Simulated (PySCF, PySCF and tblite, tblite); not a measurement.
# C7H14O: conformers and averaged spectra, part 3 of 3

PySCF and tblite. Atoms count from 0. Earlier steps stand in the parts before.

## 14. Couplings, conformer 2: B3LYP/pcSseg-1+pcJ-1

The job: settings as JSON, then the geometry in Å.

```
{"job": {"xc": "B3LYP", "basis": {"default": "pcSseg-1", "H": "pcJ-1"}, "nuclei": ["H", "F", "P", "Si", "B"], "kind": "j"}, "charge": 0, "multiplicity": 1}
C      2.466282    -0.095891     0.638647
C      1.695683    -0.431296    -0.630435
C      0.181366    -0.218519    -0.572309
C     -0.526735    -1.097790     0.459003
C     -2.023424    -0.825541     0.455648
O     -2.307943     0.529292     0.682427
C     -1.743374     1.364567    -0.293164
C     -0.228387     1.236098    -0.339693
H      2.138204    -0.706921     1.493895
H      2.350871     0.961288     0.923776
H      3.542577    -0.280174     0.501206
H      2.096258     0.169342    -1.466103
H      1.885757    -1.484885    -0.900915
H     -0.215875    -0.507851    -1.565191
H     -0.338316    -2.166074     0.257192
H     -0.136701    -0.883175     1.468177
H     -2.533345    -1.392631     1.248995
H     -2.457377    -1.148047    -0.515706
H     -2.167769     1.123872    -1.292005
H     -2.048314     2.392323    -0.044621
H      0.180301     1.888235    -1.130234
H      0.179852     1.593165     0.620561
```

Output:

```text
coarse grid: 17368 points
cycle   1  E = -350.1962488007  dE =  7.823e-01  |g| = 7.003e-01  |ddm| = 3.520e+00
cycle   2  E = -350.0806673813  dE =  1.156e-01  |g| = 1.043e+00  |ddm| = 1.738e+00
cycle   3  E = -350.3004584780  dE = -2.198e-01  |g| = 1.175e-01  |ddm| = 1.211e+00
cycle   4  E = -350.3026182785  dE = -2.160e-03  |g| = 4.910e-02  |ddm| = 1.227e-01
cycle   5  E = -350.3031389493  dE = -5.207e-04  |g| = 1.107e-02  |ddm| = 5.004e-02
cycle   6  E = -350.3031638784  dE = -2.493e-05  |g| = 2.554e-03  |ddm| = 1.314e-02
cycle   7  E = -350.3031653577  dE = -1.479e-06  |g| = 5.295e-04  |ddm| = 2.372e-03
final grid: 164872 points
cycle   8  E = -350.3818376302  dE = -6.856e-05  |g| = 8.088e-03  |ddm| = 3.367e-02
cycle   9  E = -350.3818243096  dE =  1.332e-05  |g| = 1.138e-02  |ddm| = 1.410e-02
cycle  10  E = -350.3818522379  dE = -2.793e-05  |g| = 1.110e-03  |ddm| = 8.820e-03
cycle  11  E = -350.3818524551  dE = -2.172e-07  |g| = 3.474e-04  |ddm| = 1.344e-03
cycle  12  E = -350.3818524789  dE = -2.373e-08  |g| = 6.624e-05  |ddm| = 3.683e-04
cycle  13  E = -350.3818524797  dE = -7.832e-10  |g| = 2.562e-05  |ddm| = 8.093e-05
converged SCF energy = -350.3818524797

Indirect spin-spin couplings (Hz)
  i      j    bonds     total        FC       PSO       DSO        SD
  8 H    9 H    2    -13.579   -13.488     2.129    -2.220         -
  8 H   10 H    2    -14.840   -14.724     2.272    -2.387         -
  8 H   11 H    3     17.077    17.473     2.282    -2.678         -
  8 H   12 H    3      4.262     4.378     0.283    -0.399         -
  8 H   13 H    4     -0.808    -0.576     1.209    -1.441         -
  8 H   15 H    5      0.182    -0.286    -2.477     2.946         -
  8 H   18 H    6     -0.161    -0.019     0.792    -0.934         -
  9 H   10 H    2    -14.834   -14.718     2.273    -2.388         -
  9 H   11 H    3      4.267     4.383     0.283    -0.398         -
  9 H   12 H    3     17.068    17.464     2.282    -2.679         -
  9 H   13 H    4     -0.808    -0.575     1.209    -1.442         -
  9 H   17 H    6     -0.161    -0.019     0.791    -0.933         -
  9 H   21 H    5      0.185    -0.283    -2.479     2.948         -
 10 H   11 H    3      4.081     4.190     0.246    -0.355         -
 10 H   12 H    3      4.086     4.196     0.245    -0.354         -
 10 H   15 H    5     -0.172    -0.077     0.613    -0.708         -
 10 H   21 H    5     -0.169    -0.074     0.613    -0.708         -
 11 H   12 H    2    -15.476   -15.473     1.790    -1.792         -
 11 H   13 H    3      4.220     4.191    -0.258     0.286         -
 11 H   14 H    4     -0.356    -0.162     1.105    -1.298         -
 11 H   15 H    4     -0.832    -0.597     1.246    -1.481         -
 11 H   16 H    5      0.362     0.538     1.114    -1.290         -
 11 H   21 H    4     -0.360    -0.259     0.233    -0.335         -
 12 H   13 H    3      4.231     4.203    -0.259     0.288         -
 12 H   15 H    4     -0.359    -0.257     0.235    -0.337         -
 12 H   19 H    5      0.361     0.537     1.114    -1.290         -
 12 H   20 H    4     -0.356    -0.162     1.104    -1.298         -
 12 H   21 H    4     -0.831    -0.596     1.247    -1.482         -
 13 H   14 H    3      3.902     3.884    -0.147     0.164         -
 13 H   15 H    3     13.225    13.571     2.090    -2.436         -
 13 H   16 H    4     -0.491    -0.253     1.187    -1.425         -
 13 H   19 H    4     -0.492    -0.254     1.188    -1.426         -
 13 H   20 H    3      3.900     3.882    -0.146     0.163         -
 13 H   21 H    3     13.239    13.585     2.091    -2.437         -
 14 H   15 H    2    -14.209   -14.279     1.648    -1.578         -
 14 H   16 H    3      1.871     1.935     0.202    -0.266         -
 14 H   17 H    3      2.410     2.396    -0.043     0.057         -
 14 H   18 H    5     -0.231    -0.041     0.861    -1.051         -
 14 H   19 H    5      0.438     0.735     1.533    -1.830         -
 14 H   20 H    4      1.970     2.203     1.502    -1.736         -
 14 H   21 H    4     -0.582    -0.364     1.258    -1.476         -
 15 H   16 H    3      5.179     5.186    -0.103     0.096         -
 15 H   17 H    3     12.891    13.282     2.117    -2.509         -
 15 H   18 H    5     -0.312    -0.038     1.305    -1.580         -
 15 H   20 H    4     -0.582    -0.364     1.258    -1.476         -
 16 H   17 H    2    -12.743   -12.640     1.653    -1.756         -
 16 H   18 H    4     -0.754    -0.444     1.433    -1.743         -
 16 H   19 H    4      0.248     0.544     1.727    -2.023         -
 16 H   20 H    5      0.437     0.734     1.534    -1.831         -
 17 H   18 H    4      0.286     0.035    -1.561     1.812         -
 17 H   19 H    4     -0.754    -0.444     1.434    -1.744         -
 17 H   20 H    5     -0.231    -0.041     0.860    -1.050         -
 17 H   21 H    5     -0.313    -0.039     1.305    -1.580         -
 18 H   19 H    2    -12.751   -12.648     1.653    -1.756         -
 18 H   20 H    3      2.417     2.403    -0.043     0.058         -
 18 H   21 H    3     12.889    13.280     2.118    -2.509         -
 19 H   20 H    3      1.866     1.930     0.202    -0.266         -
 19 H   21 H    3      5.197     5.204    -0.105     0.099         -
 20 H   21 H    2    -14.209   -14.279     1.648    -1.578         -
```

It took 87 s on 1 thread of Arm Neoverse V2, shared host; peak memory 1.2 GiB.

Key values: HOMO -6.92 eV, LUMO 1.12 eV; dipole 1.45 D.

## 15. Couplings, conformer 3: B3LYP/pcSseg-1+pcJ-1

The job: settings as JSON, then the geometry in Å.

```
{"job": {"xc": "B3LYP", "basis": {"default": "pcSseg-1", "H": "pcJ-1"}, "nuclei": ["H", "F", "P", "Si", "B"], "kind": "j"}, "charge": 0, "multiplicity": 1}
C      2.483397    -0.655917     0.342191
C      1.346208     0.353442     0.392416
C      0.302684     0.186631    -0.718200
C     -0.484682    -1.128308    -0.631438
C     -1.516525    -1.092436     0.486117
O     -2.396140    -0.006816     0.349662
C     -1.727563     1.227363     0.378704
C     -0.706516     1.341776    -0.743970
H      3.234965    -0.447789     1.118751
H      2.996755    -0.628268    -0.633411
H      2.131497    -1.687733     0.499365
H      0.862469     0.311730     1.383668
H      1.765538     1.371801     0.313804
H      0.853302     0.193049    -1.675951
H     -1.017459    -1.289476    -1.583458
H      0.186207    -1.991453    -0.494801
H     -1.014189    -1.052931     1.476071
H     -2.134899    -2.002589     0.474970
H     -2.499087     2.006445     0.285456
H     -1.236946     1.371508     1.364536
H     -1.250533     1.325670    -1.703260
H     -0.188891     2.313687    -0.682076
```

Output:

```text
coarse grid: 17368 points
cycle   1  E = -350.1931776173  dE =  7.718e-01  |g| = 6.995e-01  |ddm| = 3.506e+00
cycle   2  E = -350.0849751812  dE =  1.082e-01  |g| = 1.027e+00  |ddm| = 1.716e+00
cycle   3  E = -350.2970946688  dE = -2.121e-01  |g| = 1.170e-01  |ddm| = 1.186e+00
cycle   4  E = -350.2992226702  dE = -2.128e-03  |g| = 4.837e-02  |ddm| = 1.190e-01
cycle   5  E = -350.2997316349  dE = -5.090e-04  |g| = 1.038e-02  |ddm| = 4.843e-02
cycle   6  E = -350.2997522432  dE = -2.061e-05  |g| = 3.061e-03  |ddm| = 1.237e-02
cycle   7  E = -350.2997544335  dE = -2.190e-06  |g| = 3.828e-04  |ddm| = 2.710e-03
final grid: 164872 points
cycle   8  E = -350.3795486295  dE = -8.696e-05  |g| = 8.124e-03  |ddm| = 4.127e-02
cycle   9  E = -350.3795363425  dE =  1.229e-05  |g| = 1.110e-02  |ddm| = 1.448e-02
cycle  10  E = -350.3795640949  dE = -2.775e-05  |g| = 1.162e-03  |ddm| = 8.825e-03
cycle  11  E = -350.3795643236  dE = -2.288e-07  |g| = 4.083e-04  |ddm| = 1.432e-03
cycle  12  E = -350.3795643548  dE = -3.114e-08  |g| = 8.630e-05  |ddm| = 4.236e-04
cycle  13  E = -350.3795643562  dE = -1.395e-09  |g| = 2.610e-05  |ddm| = 1.111e-04
cycle  14  E = -350.3795643563  dE = -1.542e-10  |g| = 4.670e-06  |ddm| = 2.329e-05
converged SCF energy = -350.3795643563

Indirect spin-spin couplings (Hz)
  i      j    bonds     total        FC       PSO       DSO        SD
  8 H    9 H    2    -14.386   -14.245     2.340    -2.482         -
  8 H   10 H    2    -14.757   -14.647     2.280    -2.390         -
  8 H   11 H    3      3.290     3.383     0.193    -0.286         -
  8 H   12 H    3      4.540     4.641     0.172    -0.272         -
  8 H   13 H    4     -0.492    -0.292     1.104    -1.304         -
  8 H   14 H    5     -0.239    -0.047     1.138    -1.330         -
  8 H   15 H    5     -0.228    -0.132     0.612    -0.709         -
  8 H   17 H    6     -0.153    -0.020     0.716    -0.849         -
  8 H   20 H    5      0.286     0.445     1.024    -1.183         -
  9 H   10 H    2    -13.666   -13.563     2.188    -2.291         -
  9 H   11 H    3     16.141    16.522     2.228    -2.609         -
  9 H   12 H    3      3.901     4.019     0.344    -0.462         -
 10 H   11 H    3      4.738     4.819     0.146    -0.227         -
 10 H   12 H    3     16.897    17.288     2.256    -2.646         -
 10 H   13 H    4     -0.400    -0.290     0.224    -0.335         -
 10 H   14 H    5     -0.183    -0.111     0.480    -0.553         -
 10 H   18 H    6     -0.154     0.006     0.855    -1.015         -
 10 H   20 H    5     -0.212    -0.066     0.872    -1.018         -
 11 H   12 H    2    -15.447   -15.512     1.538    -1.472         -
 11 H   13 H    3     13.979    14.336     2.113    -2.469         -
 11 H   14 H    4     -0.787    -0.545     1.328    -1.571         -
 11 H   15 H    4     -0.345    -0.279    -0.097     0.031         -
 11 H   16 H    5      0.169    -0.319    -2.673     3.162         -
 11 H   17 H    5     -0.226    -0.106     0.601    -0.721         -
 11 H   19 H    5      0.292    -0.176    -2.564     3.032         -
 11 H   20 H    4     -0.861    -0.613     1.331    -1.580         -
 11 H   21 H    4     -0.313    -0.258     0.001    -0.056         -
 12 H   13 H    3      3.097     3.129     0.057    -0.089         -
 12 H   14 H    4      0.936     1.147     1.410    -1.620         -
 12 H   15 H    4     -0.547    -0.315     1.278    -1.510         -
 12 H   16 H    5     -0.208    -0.123     0.510    -0.596         -
 12 H   17 H    5     -0.245    -0.023     1.252    -1.474         -
 12 H   19 H    5      0.176     0.090    -0.606     0.691         -
 13 H   14 H    3      5.670     5.600    -0.448     0.519         -
 13 H   15 H    3      2.360     2.423     0.178    -0.241         -
 13 H   16 H    4     -0.892    -0.657     1.338    -1.573         -
 13 H   17 H    4      0.510     0.719     1.400    -1.609         -
 13 H   18 H    4      0.492     0.700     1.396    -1.604         -
 13 H   19 H    4     -0.889    -0.655     1.338    -1.573         -
 13 H   20 H    3      5.989     5.927    -0.436     0.499         -
 13 H   21 H    3      2.290     2.355     0.222    -0.287         -
 14 H   15 H    2    -15.295   -15.353     1.674    -1.616         -
 14 H   16 H    3     14.069    14.466     2.123    -2.520         -
 14 H   17 H    3      5.541     5.557    -0.076     0.059         -
 14 H   19 H    5     -0.317    -0.029     1.322    -1.609         -
 14 H   21 H    4     -0.365    -0.151     1.262    -1.476         -
 15 H   16 H    3      2.345     2.326    -0.111     0.130         -
 15 H   17 H    3      1.917     1.958     0.122    -0.164         -
 15 H   18 H    5      0.551     0.846     1.530    -1.824         -
 15 H   19 H    5     -0.250    -0.044     0.893    -1.098         -
 15 H   20 H    4     -0.432    -0.222     1.238    -1.448         -
 15 H   21 H    4      2.132     2.372     1.508    -1.749         -
 16 H   17 H    2    -13.356   -13.285     1.560    -1.630         -
 16 H   18 H    4     -0.749    -0.447     1.408    -1.710         -
 16 H   19 H    4      0.350     0.102    -1.628     1.877         -
 16 H   20 H    5     -0.315    -0.028     1.322    -1.609         -
 16 H   21 H    5     -0.249    -0.043     0.893    -1.098         -
 17 H   18 H    4      0.198     0.493     1.720    -2.016         -
 17 H   19 H    4     -0.745    -0.443     1.408    -1.710         -
 17 H   21 H    5      0.515     0.813     1.546    -1.844         -
 18 H   19 H    2    -13.299   -13.222     1.583    -1.660         -
 18 H   20 H    3      5.742     5.756    -0.073     0.059         -
 18 H   21 H    3      1.782     1.840     0.193    -0.250         -
 19 H   20 H    3     14.107    14.507     2.137    -2.538         -
 19 H   21 H    3      2.462     2.446    -0.073     0.089         -
 20 H   21 H    2    -14.794   -14.824     1.758    -1.728         -
```

Run time: 86 s. Hardware: 1 thread of Arm Neoverse V2, shared host; peak memory 1.2 GiB.

This run: HOMO -6.81 eV, LUMO 0.98 eV; dipole 1.47 D.

## 16. The ensemble: properties at PBE0/pcSseg-1

The job: settings as JSON, then the geometry in Å.

```
{"job": {"study": "conf", "smiles": "CCC1CCOCC1", "search": {"seed": 9702, "n_embed": 90, "ff_keep": 18, "window": 4.0, "nmax": 5, "temps": [200, 250, 298.15, 350, 400], "t_ref": 298.15, "order": 0.002, "geom": true}, "level": {"nmr": {"xc": "PBE0", "basis": "pcSseg-1"}, "sp": {"xc": "PBE0", "basis": "def2-SVPD"}, "j": {"xc": "B3LYP", "basis": {"default": "pcSseg-1", "H": "pcJ-1"}, "nuclei": ["H", "F", "P", "Si", "B"], "top": 4}}, "kind": "conf"}, "charge": 0, "multiplicity": 1}
C      2.753136     0.248692    -0.154808
C      1.617818    -0.528306     0.493626
C      0.242732    -0.286297    -0.123619
C     -0.820220    -1.201350     0.483877
C     -2.197456    -0.898044    -0.084400
O     -2.550574     0.448205     0.090665
C     -1.647905     1.318820    -0.537171
C     -0.232530     1.162211    -0.002258
H      3.723039    -0.013910     0.293967
H      2.626680     1.336489    -0.041533
H      2.818054     0.033704    -1.234192
H      1.836639    -1.609160     0.437611
H      1.568516    -0.288654     1.571761
H      0.308984    -0.524838    -1.204628
H     -0.567117    -2.260536     0.308482
H     -0.846216    -1.051678     1.577980
H     -2.974334    -1.496870     0.414329
H     -2.218768    -1.159351    -1.165010
H     -1.649372     1.140954    -1.634823
H     -2.023514     2.339396    -0.369192
H      0.438736     1.849609    -0.542059
H     -0.216737     1.460301     1.061763
```

Output:

```text
conformer  sym    E(xTB)   E(DFT)   G(298.15 K)  weight  dipole/D
    1     C1      0.000    0.000    0.000   0.9020    1.517
    2     Cs      0.755    0.889    1.441   0.0793    1.526
    3     C1      1.587    2.062    2.296   0.0187    1.544

mean shielding (ppm) by class
class atoms           200 K      250 K   298.15 K      350 K      400 K
  0 C  0            171.724    171.806    171.874    171.932    171.976
  1 C  1            151.433    151.534    151.652    151.791    151.928
  2 C  2            146.184    146.251    146.325    146.411    146.495
  3 C  3,7          149.643    149.738    149.832    149.931    150.021
  4 C  4,6          115.164    115.192    115.236    115.297    115.365
  5 O  5            285.111    285.125    285.146    285.174    285.203
  6 H  8,9,10        30.326     30.328      30.33     30.332     30.333
  7 H  11,12         30.169     30.161     30.153     30.145     30.137
  8 H  13            30.387     30.376     30.365     30.353     30.341
  9 H  14,20         30.066     30.071     30.073     30.073     30.071
 10 H  15,21         30.276     30.266     30.256     30.247     30.239
 11 H  16,19          27.38     27.382     27.386     27.391     27.396
 12 H  17,18         28.088     28.086     28.082     28.077     28.072
```


The search (ETKDG and KDG, MMFF94s, GFN2-xTB) embedded 90 structures, kept 12 distinct ones after the force field and 11 after xTB; 3 were carried on (window 4.0 kcal/mol at the search's own energies). Energies: PBE0/def2-SVPD with D3(BJ).

The conformers at 298 K:

```tsv
no.	group	mirror pair	ΔE xTB	ΔE DFT	ΔG	weight (%)	μ (D)	C0–C1–C2–C3 (°)	A, B, C (GHz)
1	C1	yes	0.00	0.00	0.00	90.2	1.52	174	4.13, 1.31, 1.07
2	Cs	no	0.76	0.89	1.44	7.9	1.53	-63	3.78, 1.38, 1.18
3	C1	yes	1.59	2.06	2.30	1.9	1.54	65	3.46, 1.49, 1.27
```

Energies in kcal/mol. ΔG holds xTB vibrations and rotation, symmetry numbers and mirror pairs.

Weights (%) by temperature:

```tsv
no.	200 K	250 K	298 K	350 K	400 K
1	95.8	93.0	90.2	87.3	84.6
2	3.9	6.0	7.9	9.7	11.0
3	0.3	1.0	1.9	3.1	4.4
```

How the weights hang on the way they are made:

```tsv
scheme	1	2	3	mean μ (D)
DFT free energy	90	8	2	1.52
DFT energy, symmetry counted	88	10	3	1.52
DFT energy alone	80	18	2	1.52
xTB energy, symmetry counted	83	12	6	1.52
xTB free energy	86	10	4	1.52
lowest conformer only	100	0	0	1.52
equal weights	33	33	33	1.53
```

Shifts against references run at the same level (¹H TMS 31.27, ¹³C TMS 184.4, ¹⁷O H2O 334.6 ppm of shielding), by class of atoms, at 298 K:

```tsv
atoms	environment	no. 1	no. 2	no. 3	average
C4, C6	sp3 CH2 bonded to O	69.2	69.6	63.7	69.2
C2	sp3 CH in a ring	38.3	36.5	33.8	38.1
C3, C7	sp3 CH2 in a ring	34.9	31.4	31.7	34.6
C1	sp3 CH2	33.1	30.8	24.9	32.8
C0	methyl carbon	12.8	8.8	13.8	12.5
H16, H19	hydrogen on an sp3 CH2 bonded to O	3.89	3.93	3.42	3.88
H17, H18	hydrogen on an sp3 CH2 bonded to O	3.18	3.19	3.54	3.18
H14, H20	hydrogen on an sp3 CH2 in a ring	1.21	0.82	1.77	1.19
H11, H12	hydrogen on an sp3 CH2	1.09	1.35	1.42	1.11
H15, H21	hydrogen on an sp3 CH2 in a ring	0.97	1.43	1.09	1.01
H8, H9, H10	hydrogen on a methyl carbon	0.94	0.85	0.95	0.94
H13	hydrogen on an sp3 CH in a ring	0.86	1.23	1.36	0.90
O5	ether oxygen	49.5	49.4	47.2	49.4
```

Couplings (Hz, B3LYP/pcSseg-1+pcJ-1; one pair named for each class), from conformers that hold 100 % of the weight:

```tsv
pair	bonds	no. 1	no. 2	no. 3	average
H11–H12	2	-15.1	-15.5	-15.4	-15.1
H14–H15	2	-14.4	-14.2	-15.0	-14.4
H8–H9	2	-14.3	-14.4	-14.3	-14.3
H16–H17	2	-12.9	-12.8	-13.3	-12.9
H15–H17	3	13.1	12.9	1.9	12.9
H13–H15	3	12.5	13.2	2.3	12.3
H8–H11	3	8.3	8.5	8.2	8.3
H11–H13	3	7.7	4.2	8.5	7.5
H15–H16	3	5.2	5.2	2.4	5.2
H13–H14	3	4.2	3.9	5.8	4.2
H14–H17	3	2.5	2.4	5.6	2.5
H14–H16	3	1.9	1.9	14.1	2.1
H14–H20	4	1.9	2.0	0.0	1.9
H16–H18	4	-0.7	-0.8	-0.8	-0.7
H14–H21	4	-0.6	-0.6	-0.4	-0.6
H13–H16	4	-0.6	-0.5	-0.9	-0.6
H11–H20	4	-0.6	0.0	0.0	-0.5
```

Effective distances for nuclear Overhauser effects, ⟨r⁻⁶⟩^(−1/6) over all pairs of two classes (Å): H14···H15 1.99; H16···H17 2.00; H13···H14 2.46; H13···H17 2.61; H8···H11 2.63; H11···H13 2.65; H14···H17 2.75; H15···H16 2.75.

## 17. Results

What follows sums up all 3 parts.

```
                           quantity                                                value
                         conformers  3; the first in weight is no. 1 (C1), 90 % at 298 K
            root-mean-square dipole                                               1.52 D
averaged ¹³C shifts (PBE0/pcSseg-1)                     69.2, 38.1, 34.6, 32.8, 12.5 ppm
 averaged ¹H shifts (PBE0/pcSseg-1)         3.88, 3.18, 1.19, 1.11, 1.01, 0.94, 0.90 ppm
```

Conformer 1 leads with 90 % at 298 K, and its share goes from 96 % at 200 K to 85 % at 400 K. Among conformers over 5 %, H15, H21 differ by 0.46 ppm, while the average moves by 0.04 ppm from 200 to 400 K. Among vicinal couplings, H14–H16 differs most between the conformers listed (1.9 for no. 1, 1.9 for no. 2, 14.1 for no. 3; average 2.1 Hz).
